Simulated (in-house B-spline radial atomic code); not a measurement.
# Hs¹⁵⁺: excited configurations in jj coupling

Aim: the energies of several excited configurations of Hs¹⁵⁺ above a reference configuration, each from its own self-consistent run.

Program: in-house B-spline radial atomic code version 1. Level of theory: Dirac-Hartree-Fock, average of configuration, Fermi nucleus, basis-set limit. These are calculated values, not measurements, unless marked.

## 1. Starting point

- element: hassium (Z = 108)
- charge: +15
- electrons: 93
- configuration: 1s2 2s2 2p6 3s2 3p6 3d10 4s2 4p6 4d10 4f14 5s2 5p6 5d10 5f-6 5f+1 6s2 6p6
- Hamiltonian: Dirac-Coulomb
- nucleus: Fermi, rms radius 5.967 fm

In configurations, a minus sign after the shell means j = l − 1/2 and a plus sign j = l + 1/2; the count of electrons follows.

Settings, as recorded:

```ini
Z = 108
electrons = 93.0
configuration = 1s2 2s2 2p6 3s2 3p6 3d10 4s2 4p6 4d10 4f14 5s2 5p6 5d10 5f-6 5f+1 6s2 6p6
hamiltonian = dirac
method = hf
spin_polarised = False
nucleus = fermi
rms_radius = 5.966643181944908
mass_number = 269
atomic_mass = 269.133649
speed_of_light = 137.035999084
```

This reference run was done before. Its total energy is -42764.536114 hartree, and its levels are (the highest eight at most):

```
orbital  occupation  energy (eV)  <r> (bohr)
  5p3/2           4      -715.80      0.5716
  5d3/2           4      -565.76      0.6057
  5d5/2           6      -528.58      0.6275
  6s1/2           2      -390.80      0.9400
  5f5/2           6      -351.99      0.7027
  6p1/2           2      -347.58      0.9788
  5f7/2           1      -343.33      0.7156
  6p3/2           4      -297.16       1.118
```

## 2. Run with 1s2 2s2 2p6 3s2 3p6 3d10 4s2 4p6 4d10 4f14 5s2 5p6 5d10 5f-3 5f+4 6s2 6p-2 6p+3 10f+1

Settings, as recorded:

```ini
Z = 108
electrons = 93.0
configuration = 1s2 2s2 2p6 3s2 3p6 3d10 4s2 4p6 4d10 4f14 5s2 5p6 5d10 5f-3 5f+4 6s2 6p-2 6p+3 10f+1
hamiltonian = dirac
method = hf
spin_polarised = False
nucleus = fermi
rms_radius = 5.966643181944908
mass_number = 269
atomic_mass = 269.133649
speed_of_light = 137.035999084
```

The program writes no log. Results of the run, from its result record (rounded, main fields):

```text
{
  "status": "converged",
  "iterations": 9,
  "energy [hartree]": {"total": -42754.5812137, "kinetic": 58681.3634088, "nuclear": -115110.766966, "coulomb": 14286.9739674, "exact_exchange": -612.151624035},
  "breit [hartree]": {"gaunt": 76.85106, "retardation": -7.868137, "frequency_dependence": -2.166894},
  "qed [hartree]": {"self_energy": 71.55255, "uehling": -23.74188, "wichmann_kroll": 1.466625},
  "recoil [hartree]": 0.04416349,
  "total_with_corrections [hartree]": -42638.4437317,
  "orbitals [hartree, bohr; first row names the columns]": [
    ["name", "occ", "eps", "<r>"],
    ["1s1/2", 2.0, -6424.5296, 0.010518],
    ["2s1/2", 2.0, -1300.6427, 0.043181],
    ["2p1/2", 2.0, -1262.3092, 0.033926],
    ["2p3/2", 4.0, -937.54936, 0.046571],
    ["3s1/2", 2.0, -357.83359, 0.11381],
    ["3p1/2", 2.0, -339.88614, 0.10571],
    ["3p3/2", 4.0, -261.42163, 0.12816],
    ["3d3/2", 4.0, -233.96688, 0.10962],
    ["3d5/2", 6.0, -220.03638, 0.11585],
    ["4s1/2", 2.0, -110.82746, 0.24439],
    ["4p1/2", 2.0, -102.22306, 0.24043],
    ["4p3/2", 4.0, -79.93033, 0.2809],
    ["4d3/2", 4.0, -66.58368, 0.27296],
    ["4d5/2", 6.0, -62.822872, 0.2841],
    ["4f5/2", 6.0, -45.30121, 0.26432],
    ["4f7/2", 8.0, -44.224914, 0.26952],
    ["5s1/2", 2.0, -37.234927, 0.48648],
    ["5p1/2", 2.0, -33.377615, 0.4959],
    ["5p3/2", 4.0, -27.054959, 0.57204],
    ["5d3/2", 4.0, -21.243567, 0.60401],
    ["5d5/2", 6.0, -20.271815, 0.62594],
    ["5f5/2", 3.0, -13.547, 0.6992],
    ["5f7/2", 4.0, -13.332572, 0.71048],
    ["6s1/2", 2.0, -14.917738, 0.933],
    ["6p1/2", 2.0, -13.312985, 0.97333],
    ["6p3/2", 3.0, -11.489279, 1.1059],
    ["10f7/2", 1.0, -1.7352913, 6.5754]
  ],
  "sum_r [bohr^k]": {"-1": 1066.448, "1": 40.14851, "2": 70.29638},
  "energy_minus_base [hartree]": 9.95490051,
  "energy_minus_base_with_corrections [hartree]": 9.93010806
}
```

It took 4 s on 1 thread, shared host.

energy_minus_base is the energy less that of the reference run.

## 3. 1s2 2s2 2p6 3s2 3p6 3d10 4s2 4p6 4d10 4f-5 4f+8 5s2 5p6 5d10 5f-6 5f+1 6s2 6p6 7d-1

Settings, as recorded:

```ini
Z = 108
electrons = 93.0
configuration = 1s2 2s2 2p6 3s2 3p6 3d10 4s2 4p6 4d10 4f-5 4f+8 5s2 5p6 5d10 5f-6 5f+1 6s2 6p6 7d-1
hamiltonian = dirac
method = hf
spin_polarised = False
nucleus = fermi
rms_radius = 5.966643181944908
mass_number = 269
atomic_mass = 269.133649
speed_of_light = 137.035999084
```

From the record:

```text
{
  "status": "converged",
  "iterations": 9,
  "energy [hartree]": {"total": -42725.8408433, "kinetic": 58659.9633012, "nuclear": -114990.243297, "coulomb": 14214.7021665, "exact_exchange": -610.2630138},
  "breit [hartree]": {"gaunt": 76.86659, "retardation": -7.87292, "frequency_dependence": -2.17109},
  "qed [hartree]": {"self_energy": 71.57036, "uehling": -23.74523, "wichmann_kroll": 1.466838},
  "recoil [hartree]": 0.04419122,
  "total_with_corrections [hartree]": -42609.6821127,
  "orbitals [hartree, bohr; first row names the columns]": [
    ["name", "occ", "eps", "<r>"],
    ["1s1/2", 2.0, -6425.6911, 0.010518],
    ["2s1/2", 2.0, -1301.9244, 0.043183],
    ["2p1/2", 2.0, -1263.5593, 0.033929],
    ["2p3/2", 4.0, -938.84519, 0.046574],
    ["3s1/2", 2.0, -359.22548, 0.1138],
    ["3p1/2", 2.0, -341.26947, 0.1057],
    ["3p3/2", 4.0, -262.79304, 0.12813],
    ["3d3/2", 4.0, -235.3313, 0.10957],
    ["3d5/2", 6.0, -221.40283, 0.11582],
    ["4s1/2", 2.0, -111.87621, 0.24386],
    ["4p1/2", 2.0, -103.22842, 0.23985],
    ["4p3/2", 4.0, -80.851439, 0.27993],
    ["4d3/2", 4.0, -67.409915, 0.27196],
    ["4d5/2", 6.0, -63.733704, 0.28271],
    ["4f5/2", 5.0, -46.356066, 0.26404],
    ["4f7/2", 8.0, -45.200339, 0.26762],
    ["5s1/2", 2.0, -37.614812, 0.48315],
    ["5p1/2", 2.0, -33.834673, 0.49275],
    ["5p3/2", 4.0, -27.229869, 0.566],
    ["5d3/2", 4.0, -21.669237, 0.59758],
    ["5d5/2", 6.0, -20.270138, 0.61879],
    ["5f5/2", 6.0, -13.687672, 0.6844],
    ["5f7/2", 1.0, -13.372439, 0.69745],
    ["6s1/2", 2.0, -14.895822, 0.92583],
    ["6p1/2", 2.0, -13.27864, 0.96191],
    ["6p3/2", 4.0, -11.339606, 1.0972],
    ["7d3/2", 1.0, -5.4051421, 2.1059]
  ],
  "sum_r [bohr^k]": {"-1": 1065.332, "1": 36.17149, "2": 27.55618},
  "energy_minus_base [hartree]": 38.6952709,
  "energy_minus_base_with_corrections [hartree]": 38.691727
}
```

Run time: 2.3 s. Hardware: 1 thread, shared host.

## 4. Run with 1s2 2s2 2p6 3s2 3p6 3d10 4s2 4p6 4d10 4f14 5s2 5p6 5d10 5f-2 5f+4 6s2 6p6 10p+1

Settings, as recorded:

```ini
Z = 108
electrons = 93.0
configuration = 1s2 2s2 2p6 3s2 3p6 3d10 4s2 4p6 4d10 4f14 5s2 5p6 5d10 5f-2 5f+4 6s2 6p6 10p+1
hamiltonian = dirac
method = hf
spin_polarised = False
nucleus = fermi
rms_radius = 5.966643181944908
mass_number = 269
atomic_mass = 269.133649
speed_of_light = 137.035999084
```

From the record:

```text
{
  "status": "converged",
  "iterations": 9,
  "energy [hartree]": {"total": -42753.1953952, "kinetic": 58681.8883843, "nuclear": -115083.976524, "coulomb": 14260.9780416, "exact_exchange": -612.085297401},
  "breit [hartree]": {"gaunt": 76.87018, "retardation": -7.871985, "frequency_dependence": -2.170019},
  "qed [hartree]": {"self_energy": 71.55961, "uehling": -23.7424, "wichmann_kroll": 1.466664},
  "recoil [hartree]": 0.04417633,
  "total_with_corrections [hartree]": -42637.0391682,
  "orbitals [hartree, bohr; first row names the columns]": [
    ["name", "occ", "eps", "<r>"],
    ["1s1/2", 2.0, -6424.7914, 0.010518],
    ["2s1/2", 2.0, -1300.9532, 0.043181],
    ["2p1/2", 2.0, -1262.6051, 0.033927],
    ["2p3/2", 4.0, -937.86702, 0.046572],
    ["3s1/2", 2.0, -358.18825, 0.11381],
    ["3p1/2", 2.0, -340.22948, 0.10571],
    ["3p3/2", 4.0, -261.78005, 0.12816],
    ["3d3/2", 4.0, -234.30278, 0.10961],
    ["3d5/2", 6.0, -220.39416, 0.11585],
    ["4s1/2", 2.0, -111.16572, 0.24435],
    ["4p1/2", 2.0, -102.55421, 0.2404],
    ["4p3/2", 4.0, -80.263156, 0.28082],
    ["4d3/2", 4.0, -66.905626, 0.27287],
    ["4d5/2", 6.0, -63.150721, 0.28402],
    ["4f5/2", 6.0, -45.61191, 0.26424],
    ["4f7/2", 8.0, -44.559188, 0.26939],
    ["5s1/2", 2.0, -37.522189, 0.48568],
    ["5p1/2", 2.0, -33.627316, 0.49491],
    ["5p3/2", 4.0, -27.316919, 0.56969],
    ["5d3/2", 4.0, -21.406127, 0.60177],
    ["5d5/2", 6.0, -20.508063, 0.62374],
    ["5f5/2", 2.0, -13.735556, 0.69387],
    ["5f7/2", 4.0, -13.542021, 0.70507],
    ["6s1/2", 2.0, -15.0959, 0.92938],
    ["6p1/2", 2.0, -13.426203, 0.96827],
    ["6p3/2", 4.0, -11.570768, 1.0993],
    ["10p3/2", 1.0, -2.2331552, 5.3478]
  ],
  "sum_r [bohr^k]": {"-1": 1066.2, "1": 39.21342, "2": 54.2617},
  "energy_minus_base [hartree]": 11.3407191,
  "energy_minus_base_with_corrections [hartree]": 11.3346715
}
```

Wall time 2.3 s (1 thread, shared host).

## 5. Configuration 1s2 2s2 2p6 3s2 3p6 3d10 4s2 4p6 4d10 4f14 5s2 5p6 5d-3 5d+6 5f-5 5f+3 6s2 6p6

Settings, as recorded:

```ini
Z = 108
electrons = 93.0
configuration = 1s2 2s2 2p6 3s2 3p6 3d10 4s2 4p6 4d10 4f14 5s2 5p6 5d-3 5d+6 5f-5 5f+3 6s2 6p6
hamiltonian = dirac
method = hf
spin_polarised = False
nucleus = fermi
rms_radius = 5.966643181944908
mass_number = 269
atomic_mass = 269.133649
speed_of_light = 137.035999084
```

From the record:

```text
{
  "status": "converged",
  "iterations": 9,
  "energy [hartree]": {"total": -42756.2760501, "kinetic": 58681.8296403, "nuclear": -115166.562862, "coulomb": 14341.1004082, "exact_exchange": -612.643236858},
  "breit [hartree]": {"gaunt": 76.8405, "retardation": -7.866872, "frequency_dependence": -2.169198},
  "qed [hartree]": {"self_energy": 71.55441, "uehling": -23.74178, "wichmann_kroll": 1.466624},
  "recoil [hartree]": 0.04418624,
  "total_with_corrections [hartree]": -42640.14818,
  "orbitals [hartree, bohr; first row names the columns]": [
    ["name", "occ", "eps", "<r>"],
    ["1s1/2", 2.0, -6424.0178, 0.010518],
    ["2s1/2", 2.0, -1300.1191, 0.04318],
    ["2p1/2", 2.0, -1261.7799, 0.033926],
    ["2p3/2", 4.0, -937.02888, 0.046569],
    ["3s1/2", 2.0, -357.25404, 0.1138],
    ["3p1/2", 2.0, -339.32092, 0.10571],
    ["3p3/2", 4.0, -260.83383, 0.12815],
    ["3d3/2", 4.0, -233.40777, 0.10963],
    ["3d5/2", 6.0, -219.44217, 0.11584],
    ["4s1/2", 2.0, -110.24086, 0.24439],
    ["4p1/2", 2.0, -101.62602, 0.24046],
    ["4p3/2", 4.0, -79.348686, 0.28086],
    ["4d3/2", 4.0, -65.977688, 0.27334],
    ["4d5/2", 6.0, -62.23627, 0.28406],
    ["4f5/2", 6.0, -44.745693, 0.26419],
    ["4f7/2", 8.0, -43.617717, 0.26956],
    ["5s1/2", 2.0, -36.61743, 0.48617],
    ["5p1/2", 2.0, -32.724589, 0.49571],
    ["5p3/2", 4.0, -26.424387, 0.571],
    ["5d3/2", 3.0, -20.778456, 0.60414],
    ["5d5/2", 6.0, -19.614291, 0.6263],
    ["5f5/2", 5.0, -12.903758, 0.70182],
    ["5f7/2", 3.0, -12.717763, 0.71254],
    ["6s1/2", 2.0, -14.397167, 0.93846],
    ["6p1/2", 2.0, -12.77483, 0.97863],
    ["6p3/2", 4.0, -10.952212, 1.1157]
  ],
  "sum_r [bohr^k]": {"-1": 1066.965, "1": 34.84101, "2": 23.56971},
  "energy_minus_base [hartree]": 8.26006407,
  "energy_minus_base_with_corrections [hartree]": 8.22565975
}
```

It took 2 s on 1 thread, shared host.

## 6. The excitation energies

| net move | configuration | energy above the reference (eV) | with Breit, QED, recoil (eV) | largest <r> (bohr) |
| --- | --- | --- | --- | --- |
| 5d3/2, 5f5/2 → 2×5f7/2 | 1s2 2s2 2p6 3s2 3p6 3d10 4s2 4p6 4d10 4f14 5s2 5p6 5d-3 5d+6 5f-5 5f+3 6s2 6p6 | 224.77 | 223.83 | 1.12 |
| 3×5f5/2, 6p3/2 → 10f7/2, 3×5f7/2 | 1s2 2s2 2p6 3s2 3p6 3d10 4s2 4p6 4d10 4f14 5s2 5p6 5d10 5f-3 5f+4 6s2 6p-2 6p+3 10f+1 | 270.89 | 270.21 | 6.58 |
| 4×5f5/2 → 10p3/2, 3×5f7/2 | 1s2 2s2 2p6 3s2 3p6 3d10 4s2 4p6 4d10 4f14 5s2 5p6 5d10 5f-2 5f+4 6s2 6p6 10p+1 | 308.60 | 308.43 | 5.35 |
| 4f5/2 → 7d3/2 | 1s2 2s2 2p6 3s2 3p6 3d10 4s2 4p6 4d10 4f-5 4f+8 5s2 5p6 5d10 5f-6 5f+1 6s2 6p6 7d-1 | 1052.95 | 1052.86 | 2.11 |

**Reading.** At the bottom stands 5d3/2, 5f5/2 → 2×5f7/2 (224.77 eV), at the top 4f5/2 → 7d3/2 (1052.95 eV). Koopmans' estimate of the ionisation threshold is 297.16 eV; 2 configurations exceed it by over 2 % and could autoionise. Two partly filled shells share a symmetry and can mix in the average, which may lower the energy, for: 3×5f5/2, 6p3/2 → 10f7/2, 3×5f7/2. These are averages over configurations, without correlation, not spectroscopic levels.
